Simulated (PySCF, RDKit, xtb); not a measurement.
# CH2GeO: from the formula to a structure, part 2 of 2

Only the formula CH2GeO is given. Aim: find the structure of lowest free energy at 298.15 K, then its properties.

xtb, the unnamed code and PySCF; isolated molecules.

### 11 The ranking

Energies in kcal/mol from c507a; G adds the thermal terms to the CCSD(T)/def2-TZVP energy.

```csv
label,SMILES,spin,PBE0-D4/def2-SVP,HF/def2-TZVP,MP2/def2-TZVP,CCSD(T)/def2-TZVP,G,share at equilibrium,T1
c507a,[CH2]1[O][Ge]1,singlet,0.0,0.0,0.0,0.0,0.0,100.0 %,0.020
c752,O=[CH][GeH],singlet,16.6,12.6,22.9,19.4,15.2,< 0.1 %,0.021
```

Lowest found: c507a, `[CH2]1[O][Ge]1`, a singlet. Bond lengths: C1–Ge2 1.966 Å, C1–O3 1.427 Å, Ge2–O3 1.811 Å, C1–H4 1.100 Å, C1–H5 1.100 Å. Angles: C1–Ge2–O3 44.1°, Ge2–C1–O3 62.1°, C1–O3–Ge2 73.7°, Ge2–C1–H4 121.1°, Ge2–C1–H5 121.1°, O3–C1–H4 114.6°, O3–C1–H5 114.5°, H4–C1–H5 112.9°.

```xyz
5

C    -1.0339   -1.4104    0.9000
Ge    0.9258   -1.2591    0.9478
O    -0.3212   -1.5912   -0.3226
H    -1.6737   -0.5154    0.9284
H    -1.5433   -2.3131    1.2697
```

### 12 Density, orbitals and dipole (PBE0/def2-TZVPD)

input.py

```python
import pyscf.grad
from pyscf import gto, dft

system = gto.M(
    atom='''
C       -1.033950      -1.410373       0.900028
Ge       0.925778      -1.259059       0.947773
O       -0.321215      -1.591189      -0.322589
H       -1.673691      -0.515375       0.928427
H       -1.543329      -2.313104       1.269713
''',
    basis='def2-tzvpd',
    verbose=3,
    charge=0,
    max_memory=3720,
)

calc0 = dft.RKS(system)
calc0.xc = 'pbe0'
calc0 = calc0.density_fit(auxbasis='def2-universal-jkfit')
calc0.max_cycle = 100
calc0.conv_tol = 1e-09
calc0.grids.level = 3
calc0.kernel()
if not calc0.converged:
    calc0 = calc0.newton().run(calc0.mo_coeff, calc0.mo_occ)

etot = calc0.e_tot
print('E = %.10f Eh' % etot)
grad = calc0.Gradients().kernel()
calc0.analyze()
```

On the command line:

```console
$ OMP_NUM_THREADS=2 python input.py
```

Standard output:

```text
converged SCF energy = -2191.15304403351
E = -2191.1530440335 Eh
--------------- DFRKS gradients ---------------
         x                y                z
0 C     0.0061874991    -0.0007644078    -0.0065266526
1 Ge     0.0038093703     0.0004733366     0.0010845279
2 O    -0.0023087808     0.0002098653     0.0018977888
3 H    -0.0042261522     0.0052333472     0.0007984217
4 H    -0.0034692218    -0.0051256788     0.0027164009
----------------------------------------------
**** MO energy ****
MO #1   energy= -399.116599405607  occ= 2
MO #2   energy= -49.9318350586408  occ= 2
MO #3   energy= -44.4145389595714  occ= 2
MO #4   energy= -44.411785149691   occ= 2
MO #5   energy= -44.4109042602735  occ= 2
MO #6   energy= -19.2181826075463  occ= 2
MO #7   energy= -10.2597895559102  occ= 2
MO #8   energy= -6.29907812644127  occ= 2
MO #9   energy= -4.45931224701138  occ= 2
MO #10  energy= -4.45095311027632  occ= 2
MO #11  energy= -4.44827052702903  occ= 2
MO #12  energy= -1.25707529443489  occ= 2
MO #13  energy= -1.25150570099053  occ= 2
MO #14  energy= -1.2491230261631   occ= 2
MO #15  energy= -1.24597685818267  occ= 2
MO #16  energy= -1.24381182822628  occ= 2
MO #17  energy= -1.033239187307    occ= 2
MO #18  energy= -0.648784453663559 occ= 2
MO #19  energy= -0.52172707098034  occ= 2
MO #20  energy= -0.465190188689934 occ= 2
MO #21  energy= -0.436220886288523 occ= 2
MO #22  energy= -0.326315208775033 occ= 2
MO #23  energy= -0.302356307688038 occ= 2
MO #24  energy= -0.244235847626143 occ= 2
MO #25  energy= -0.0892356826648211 occ= 0
MO #26  energy= -0.0158333442529821 occ= 0
MO #27  energy= 0.0232445950406927 occ= 0
MO #28  energy= 0.0306333086878928 occ= 0
MO #29  energy= 0.0643178505982548 occ= 0
MO #30  energy= 0.0722525595064993 occ= 0
MO #31  energy= 0.0848335182827695 occ= 0
MO #32  energy= 0.0966659101927032 occ= 0
MO #33  energy= 0.0992302366725058 occ= 0
MO #34  energy= 0.118770041089841  occ= 0
MO #35  energy= 0.13046788884904   occ= 0
MO #36  energy= 0.140962725156235  occ= 0
MO #37  energy= 0.151224773185735  occ= 0
MO #38  energy= 0.154013900987879  occ= 0
MO #39  energy= 0.168752511602124  occ= 0
MO #40  energy= 0.194142313937821  occ= 0
MO #41  energy= 0.223696806027194  occ= 0
MO #42  energy= 0.231654478135029  occ= 0
MO #43  energy= 0.249623508730311  occ= 0
MO #44  energy= 0.27130303976007   occ= 0
MO #45  energy= 0.279500887765852  occ= 0
MO #46  energy= 0.282181695863049  occ= 0
MO #47  energy= 0.302448889040781  occ= 0
MO #48  energy= 0.311502933740296  occ= 0
MO #49  energy= 0.331949880747616  occ= 0
MO #50  energy= 0.335255482970371  occ= 0
MO #51  energy= 0.353163350325742  occ= 0
MO #52  energy= 0.367060644334991  occ= 0
MO #53  energy= 0.375059899560284  occ= 0
MO #54  energy= 0.387716923558123  occ= 0
MO #55  energy= 0.407840777782682  occ= 0
MO #56  energy= 0.412123688558213  occ= 0
MO #57  energy= 0.432080609863078  occ= 0
MO #58  energy= 0.440083555287377  occ= 0
MO #59  energy= 0.448081710332633  occ= 0
MO #60  energy= 0.476767255946312  occ= 0
MO #61  energy= 0.505458592929823  occ= 0
MO #62  energy= 0.506179624375634  occ= 0
MO #63  energy= 0.541492908884024  occ= 0
MO #64  energy= 0.542355019009635  occ= 0
MO #65  energy= 0.584839461250131  occ= 0
MO #66  energy= 0.628274670260215  occ= 0
MO #67  energy= 0.638911027869742  occ= 0
MO #68  energy= 0.64346805934793   occ= 0
MO #69  energy= 0.694184672949761  occ= 0
MO #70  energy= 0.708575241638507  occ= 0
MO #71  energy= 0.723331968577209  occ= 0
MO #72  energy= 0.755316077478741  occ= 0
MO #73  energy= 0.842183636088318  occ= 0
MO #74  energy= 0.857279914909681  occ= 0
MO #75  energy= 0.939493520044548  occ= 0
MO #76  energy= 0.947610969899795  occ= 0
MO #77  energy= 0.964416109883893  occ= 0
MO #78  energy= 0.996252320678025  occ= 0
MO #79  energy= 1.02862645000773   occ= 0
MO #80  energy= 1.04870664479455   occ= 0
MO #81  energy= 1.06040821939799   occ= 0
MO #82  energy= 1.10756287742585   occ= 0
MO #83  energy= 1.10770220261285   occ= 0
MO #84  energy= 1.13265341262108   occ= 0
MO #85  energy= 1.17998383687588   occ= 0
MO #86  energy= 1.19877175362226   occ= 0
MO #87  energy= 1.2261687557497    occ= 0
MO #88  energy= 1.25696991088726   occ= 0
MO #89  energy= 1.26047009501293   occ= 0
MO #90  energy= 1.30234664899808   occ= 0
MO #91  energy= 1.34274881899915   occ= 0
MO #92  energy= 1.44597276116752   occ= 0
MO #93  energy= 1.45157808687451   occ= 0
MO #94  energy= 1.67439217098511   occ= 0
MO #95  energy= 1.77292226425548   occ= 0
MO #96  energy= 1.77934936232702   occ= 0
MO #97  energy= 1.84823237867909   occ= 0
MO #98  energy= 1.85452582934589   occ= 0
MO #99  energy= 1.98348692679097   occ= 0
MO #100 energy= 2.04701419864193   occ= 0
MO #101 energy= 2.08871063598773   occ= 0
MO #102 energy= 2.13654018195404   occ= 0
MO #103 energy= 2.18106287495512   occ= 0
MO #104 energy= 2.23268453920743   occ= 0
MO #105 energy= 2.3161014941318    occ= 0
MO #106 energy= 2.44315264740801   occ= 0
MO #107 energy= 2.44388757550321   occ= 0
MO #108 energy= 2.63198827966327   occ= 0
MO #109 energy= 2.63689184835514   occ= 0
MO #110 energy= 2.73856804727287   occ= 0
MO #111 energy= 2.75370014337994   occ= 0
MO #112 energy= 2.76051555534917   occ= 0
MO #113 energy= 2.84139507184786   occ= 0
MO #114 energy= 2.85326274610636   occ= 0
MO #115 energy= 2.90249607646472   occ= 0
MO #116 energy= 2.95432299717586   occ= 0
MO #117 energy= 2.95851428845451   occ= 0
MO #118 energy= 3.08612443870472   occ= 0
MO #119 energy= 3.14559620879575   occ= 0
MO #120 energy= 3.19019201974387   occ= 0
MO #121 energy= 3.30971117088027   occ= 0
MO #122 energy= 3.31067392602906   occ= 0
MO #123 energy= 3.37838601659922   occ= 0
MO #124 energy= 3.4611285619618    occ= 0
MO #125 energy= 3.46802125349077   occ= 0
MO #126 energy= 3.61282654223534   occ= 0
MO #127 energy= 3.62480456761041   occ= 0
MO #128 energy= 3.68143176797661   occ= 0
MO #129 energy= 3.91656627377381   occ= 0
MO #130 energy= 4.23928828666138   occ= 0
MO #131 energy= 4.36481863914445   occ= 0
MO #132 energy= 4.45733222844799   occ= 0
MO #133 energy= 4.50316244105312   occ= 0
MO #134 energy= 4.6609329620392    occ= 0
MO #135 energy= 5.26707424899294   occ= 0
MO #136 energy= 5.28050921892214   occ= 0
MO #137 energy= 5.34253775943558   occ= 0
MO #138 energy= 5.34371985619576   occ= 0
MO #139 energy= 5.68953102390486   occ= 0
MO #140 energy= 5.77129184716888   occ= 0
MO #141 energy= 6.04495617633368   occ= 0
MO #142 energy= 6.28118100871528   occ= 0
MO #143 energy= 6.56192180916773   occ= 0
MO #144 energy= 6.7279389915617    occ= 0
MO #145 energy= 6.74331795181687   occ= 0
MO #146 energy= 6.96170147750712   occ= 0
MO #147 energy= 7.33483142346071   occ= 0
MO #148 energy= 22.4450452029801   occ= 0
MO #149 energy= 43.9843164342677   occ= 0
 ** Mulliken atomic charges  **
charge of    0C =     -0.21727
charge of    1Ge =      0.52473
charge of    2O =     -0.52111
charge of    3H =      0.10682
charge of    4H =      0.10683
Dipole moment(X, Y, Z, Debye):  0.80739,  0.38018,  1.69016
```

Run time: 28 s. Hardware: 2 threads of Intel Xeon at 2.50GHz (Skylake/Cascade Lake), shared host; peak memory 1.3 GiB.

### 13 Electronic excitations (TD-PBE0/def2-SVPD)

An in-house driver calls PySCF's response routines at TD-PBE0/def2-SVPD; it has no typed input.

Standard output:

```text
coarse grid: 22720 points
cycle   1  E = -2190.6309317641  dE = -3.094e-01  |g| = 7.805e-01  |ddm| = 2.683e+00
cycle   2  E = -2189.0280443500  dE =  1.603e+00  |g| = 2.561e+00  |ddm| = 2.660e+00
cycle   3  E = -2190.7578763484  dE = -1.730e+00  |g| = 1.790e-01  |ddm| = 2.141e+00
cycle   4  E = -2190.7624266668  dE = -4.550e-03  |g| = 1.114e-01  |ddm| = 2.798e-01
cycle   5  E = -2190.7639823055  dE = -1.556e-03  |g| = 2.185e-02  |ddm| = 9.528e-02
cycle   6  E = -2190.7641153283  dE = -1.330e-04  |g| = 9.262e-03  |ddm| = 3.301e-02
cycle   7  E = -2190.7641353836  dE = -2.006e-05  |g| = 1.707e-03  |ddm| = 9.988e-03
cycle   8  E = -2190.7641361771  dE = -7.935e-07  |g| = 1.892e-04  |ddm| = 1.931e-03
final grid: 46200 points
cycle   9  E = -2190.7640808835  dE = -1.603e-08  |g| = 1.485e-04  |ddm| = 1.095e-03
cycle  10  E = -2190.7640808802  dE =  3.305e-09  |g| = 2.054e-04  |ddm| = 3.594e-04
cycle  11  E = -2190.7640808878  dE = -7.598e-09  |g| = 7.116e-05  |ddm| = 2.076e-04
cycle  12  E = -2190.7640808889  dE = -1.110e-09  |g| = 1.068e-05  |ddm| = 7.015e-05
cycle  13  E = -2190.7640808890  dE = -2.638e-11  |g| = 2.288e-06  |ddm| = 9.374e-06
converged SCF energy = -2190.7640808890

Static polarisability (au): isotropic 45.864, principal 37.450 39.501 60.641

Singlet excitations
state   eV       nm        f      main configurations
  1   2.6630    465.6   0.00103   H->L 0.99
  2   4.5663    271.5   0.00084   H-1->L 0.89, H->L+1 0.09
  3   5.3080    233.6   0.06295   H-2->L 0.97
  4   5.4938    225.7   0.06553   H->L+1 0.77, H-1->L 0.08, H->L+2 0.08
  5   6.2987    196.8   0.00759   H-1->L+1 0.99
  6   6.4018    193.7   0.06651   H->L+3 0.74, H->L+2 0.17
  7   6.5696    188.7   0.19828   H->L+2 0.72, H->L+3 0.23
  8   7.6369    162.3   0.01964   H->L+4 0.57, H-2->L+1 0.29

Triplet excitations (Tamm-Dancoff, eV): 2.1467 3.7740 3.8481
```

It took 14 s on 2 threads of Intel Xeon at 2.50GHz (Skylake/Cascade Lake), shared host; peak memory 0.35 GiB.

The roots found:

```csv
excited state,energy (eV),strength
1,2.663,0.0010
2,4.566,0.0008
3,5.308,0.0630
4,5.494,0.0655
5,6.299,0.0076
6,6.402,0.0665
7,6.570,0.1983
8,7.637,0.0196
```

### 14 NMR shieldings (GIAO PBE0/pcSseg-1)

An in-house driver calls PySCF's response routines at GIAO PBE0/pcSseg-1; it has no typed input.

Standard output:

```text
coarse grid: 22720 points
cycle   1  E = -2190.7032514000  dE = -3.499e-01  |g| = 1.108e+00  |ddm| = 2.143e+00
cycle   2  E = -2188.8748222845  dE =  1.828e+00  |g| = 2.804e+00  |ddm| = 2.525e+00
cycle   3  E = -2190.8100392489  dE = -1.935e+00  |g| = 5.417e-01  |ddm| = 2.286e+00
cycle   4  E = -2190.8682274152  dE = -5.819e-02  |g| = 1.263e-01  |ddm| = 4.017e-01
cycle   5  E = -2190.8695909257  dE = -1.364e-03  |g| = 4.743e-02  |ddm| = 1.513e-01
cycle   6  E = -2190.8701238492  dE = -5.329e-04  |g| = 1.965e-02  |ddm| = 5.720e-02
cycle   7  E = -2190.8702116276  dE = -8.778e-05  |g| = 3.334e-03  |ddm| = 1.577e-02
cycle   8  E = -2190.8702143373  dE = -2.710e-06  |g| = 3.425e-04  |ddm| = 2.853e-03
final grid: 46200 points
cycle   9  E = -2190.8701619895  dE = -2.881e-08  |g| = 3.126e-04  |ddm| = 7.667e-04
cycle  10  E = -2190.8701619408  dE =  4.865e-08  |g| = 5.838e-04  |ddm| = 7.106e-04
cycle  11  E = -2190.8701620106  dE = -6.976e-08  |g| = 1.002e-04  |ddm| = 4.548e-04
cycle  12  E = -2190.8701620125  dE = -1.867e-09  |g| = 2.192e-05  |ddm| = 8.257e-05
cycle  13  E = -2190.8701620126  dE = -9.777e-11  |g| = 6.115e-06  |ddm| = 1.842e-05
converged SCF energy = -2190.8701620126

GIAO shielding tensors (ppm)
atom      isotropic    diamagn.    paramagn.     s11        s22        s33       span
  0 C      137.760     249.459    -111.698    106.754    131.052    175.475     68.721
  1 Ge     713.366    2756.336   -2042.970   -871.318    557.524   2453.891   3325.208
  2 O       37.150     397.485    -360.334   -513.873    135.248    490.077   1003.950
  3 H       28.515      29.565      -1.049     23.564     26.651     35.331     11.767
  4 H       28.515      28.277       0.238     23.560     26.653     35.331     11.772
```

Wall time 12 s (2 threads of Intel Xeon at 2.50GHz (Skylake/Cascade Lake), shared host); peak memory 0.32 GiB.

Isotropic shieldings, averaged over atoms that the bond graph makes equivalent (absolute, not shifts):

```csv
atoms,shielding (ppm)
C1,137.8
Ge2,713.4
O3,37.2
"H4, H5",28.52
```

### 15 The cation at the same geometry (PBE0/def2-TZVPD)

input.py

```python
from pyscf import gto, dft

system = gto.M(
    atom=[
    ('C', (-1.033950, -1.410373, 0.900028)),
    ('Ge', (0.925778, -1.259059, 0.947773)),
    ('O', (-0.321215, -1.591189, -0.322589)),
    ('H', (-1.673691, -0.515375, 0.928427)),
    ('H', (-1.543329, -2.313104, 1.269713)),
],
    spin=1,
    max_memory=3720,
    basis='def2-tzvpd',
    verbose=3,
    charge=1,
)

ks = dft.UKS(system, xc='pbe0')
ks = ks.density_fit(auxbasis='def2-universal-jkfit')
ks.grids.level = 3
ks.max_cycle = 100
ks.conv_tol = 1e-09
ks.kernel()
if not ks.converged:
    ks = ks.newton().run(ks.mo_coeff, ks.mo_occ)
for _ in range(3):
    mo, _, stable, _ = ks.stability(return_status=True)
    if stable:
        break
    ks.kernel(ks.make_rdm1(mo, ks.mo_occ))

energy = ks.e_tot
print('E(%s) = %.9f' % ('PBE0', energy))
```

On the command line:

```console
$ OMP_NUM_THREADS=2 python input.py
```

Standard output:

```text
WARN: HOMO -0.252683493198091 >= LUMO -0.252683493198091

converged SCF energy = -2190.82549241497  <S^2> = 0.75699716  2S+1 = 2.006985
<class 'pyscf.df.df_jk.DFUKS'> wavefunction is stable in the internal stability analysis
E(PBE0) = -2190.825492415
```

It took 3.2 min on 2 threads of Intel Xeon at 2.50GHz (Skylake/Cascade Lake), shared host; peak memory 0.62 GiB.

### 16 The anion at the same geometry (PBE0/def2-TZVPD)

run.py

```python
from pyscf import gto, dft

mol = gto.Mole()
mol.atom = '''
C       -1.033950      -1.410373       0.900028
Ge       0.925778      -1.259059       0.947773
O       -0.321215      -1.591189      -0.322589
H       -1.673691      -0.515375       0.928427
H       -1.543329      -2.313104       1.269713
'''
mol.basis = 'def2-tzvpd'
mol.charge = -1
mol.max_memory = 3720
mol.spin = 1
mol.verbose = 3
mol.build()

myscf = dft.UKS(mol, xc='pbe0')
myscf = myscf.density_fit(auxbasis='def2-universal-jkfit')
myscf.max_cycle = 100
myscf.grids.level = 3
myscf.conv_tol = 1e-09
myscf.kernel()
if not myscf.converged:
    myscf = myscf.newton().run(myscf.mo_coeff, myscf.mo_occ)
for _ in range(3):
    mo, _, stable, _ = myscf.stability(return_status=True)
    if stable:
        break
    myscf.kernel(myscf.make_rdm1(mo, myscf.mo_occ))

e_tot = myscf.e_tot
print('E(%s) = %.9f' % ('PBE0', e_tot))
```

On the command line:

```console
$ OMP_NUM_THREADS=2 python run.py
```

Standard output:

```text
WARN: HOMO -0.10339420417543 >= LUMO -0.10339420417543

converged SCF energy = -2191.1716321875  <S^2> = 0.75623786  2S+1 = 2.0062282
<class 'pyscf.df.df_jk.DFUKS'> wavefunction is stable in the internal stability analysis
E(PBE0) = -2191.171632188
```

It took 2.6 min on 2 threads of Intel Xeon at 2.50GHz (Skylake/Cascade Lake), shared host; peak memory 0.62 GiB.

### 17 The triplet at the same geometry (PBE0/def2-TZVPD)

run.py

```python
from pyscf import gto, dft

system = gto.M(
    atom='''
C       -1.033950      -1.410373       0.900028
Ge       0.925778      -1.259059       0.947773
O       -0.321215      -1.591189      -0.322589
H       -1.673691      -0.515375       0.928427
H       -1.543329      -2.313104       1.269713
''',
    verbose=3,
    basis='def2-tzvpd',
    spin=2,
    max_memory=3720,
)

mf = dft.UKS(system)
mf.xc = 'pbe0'
mf = mf.density_fit(auxbasis='def2-universal-jkfit')
mf.conv_tol = 1e-09
mf.max_cycle = 100
mf.grids.level = 3
mf.kernel()
if not mf.converged:
    mf = mf.newton().run(mf.mo_coeff, mf.mo_occ)
for _ in range(3):
    mo, _, stable, _ = mf.stability(return_status=True)
    if stable:
        break
    mf.kernel(mf.make_rdm1(mo, mf.mo_occ))

e_tot = mf.e_tot
print(f'total energy: {e_tot:.8f} hartree')
```

On the command line:

```console
$ OMP_NUM_THREADS=2 python run.py
```

Standard output:

```text
WARN: HOMO -0.10339420417543 >= LUMO -0.252683493198091

WARN: HOMO -0.111440053880486 >= LUMO -0.149495284271802

WARN: HOMO -0.165188793752939 >= LUMO -0.190785035469673

WARN: HOMO -0.1624371678854 >= LUMO -0.175569008494399

WARN: HOMO -0.167159307306285 >= LUMO -0.171604222713839

WARN: HOMO -0.165418879782798 >= LUMO -0.16973114936264

WARN: HOMO -0.165762841673093 >= LUMO -0.168928426576649

WARN: HOMO -0.165742076081109 >= LUMO -0.169154936555856

WARN: HOMO -0.16564184909619 >= LUMO -0.168941876923547

WARN: HOMO -0.16563170694382 >= LUMO -0.168971078489207

WARN: HOMO -0.16560985523148 >= LUMO -0.16899362164127

WARN: HOMO -0.165605095107829 >= LUMO -0.169000813845123

WARN: HOMO -0.16560433084679 >= LUMO -0.169001027660556

WARN: HOMO -0.165602968123025 >= LUMO -0.169001324874756

WARN: HOMO -0.165603386150948 >= LUMO -0.169001257294049

converged SCF energy = -2191.0748749623  <S^2> = 2.0104474  2S+1 = 3.0069568
<class 'pyscf.df.df_jk.DFUKS'> wavefunction is stable in the internal stability analysis
total energy: -2191.07487496 hartree
```

It took 2.3 min on 2 threads of Intel Xeon at 2.50GHz (Skylake/Cascade Lake), shared host; peak memory 0.62 GiB.

### 18 Stability of the closed-shell solution (PBE0/def2-SVP)

job.py

```python
from pyscf import gto, dft

mol = gto.M(
    atom=[
    ('C', (-1.033950, -1.410373, 0.900028)),
    ('Ge', (0.925778, -1.259059, 0.947773)),
    ('O', (-0.321215, -1.591189, -0.322589)),
    ('H', (-1.673691, -0.515375, 0.928427)),
    ('H', (-1.543329, -2.313104, 1.269713)),
],
    verbose=3,
    basis='def2-svp',
    max_memory=3720,
    spin=0,
)

ks = dft.RKS(mol)
ks.xc = 'pbe0'
ks = ks.density_fit(auxbasis='def2-universal-jkfit')
ks.grids.level = 3
ks.max_cycle = 100
ks.kernel()
if not ks.converged:
    ks = ks.newton().run(ks.mo_coeff, ks.mo_occ)

e_tot = ks.e_tot
print('E(%s) = %.9f' % ('PBE0', e_tot))
mo_i, mo_e, stable_i, stable_e = ks.stability(internal=True, external=True, return_status=True)
print('stable: internal', stable_i, 'external', stable_e)
```

On the command line:

```console
$ OMP_NUM_THREADS=2 python job.py
```

Standard output:

```text
converged SCF energy = -2190.75227758492
E(PBE0) = -2190.752277585
<class 'pyscf.df.df_jk.DFRKS'> wavefunction is stable in the internal stability analysis
<class 'pyscf.df.df_jk.DFRKS'> wavefunction is stable in the real -> complex stability analysis
<class 'pyscf.df.df_jk.DFRKS'> wavefunction is stable in the RHF/RKS -> UHF/UKS stability analysis
stable: internal True external True
```

Run time: 51 s. Hardware: 2 threads of Intel Xeon at 2.50GHz (Skylake/Cascade Lake), shared host; peak memory 0.4 GiB.

### 19 What came out

The summary covers parts 1 to 2.

```
                                           quantity                                                                                                                  value
                             lowest structure found                                                                                                [CH2]1[O][Ge]1, singlet
                                      next finalist                                                                        O=[CH][GeH], singlet, 15.2 kcal/mol higher in G
          share at equilibrium, among the finalists                                                                                                                100.0 %
                                             funnel  27 starts, 17 minima at GFN2-xTB from these starts (20 with those found later), 7 screening runs, 3 relaxed, 2 ranked
              lowest excitation (TD-PBE0/def2-SVPD)                                                                                                    2.66 eV (f = 0.001)
       strongest of the states computed, same level                                                                                                    6.57 eV (f = 0.198)
lowest triplet excitation, same level, Tamm-Dancoff                                                                                                                2.15 eV
```

**Reading.** `[CH2]1[O][Ge]1` comes out lowest. The margin of 15.2 kcal/mol over the next finalist is beyond the usual error of the last level; it says nothing of structures that weren't ranked. PBE0-D4/def2-SVP, HF/def2-TZVP and MP2/def2-TZVP already put its bonding pattern lowest among the structures in one piece. A large T1 diagnostic among the finalists warns that one reference determinant may not suffice. It concerns: the finalist O=[CH][GeH] (singlet). The search is not exhaustive (a finite list of starts, one conformer a finalist), so a lower isomer can't be ruled out.
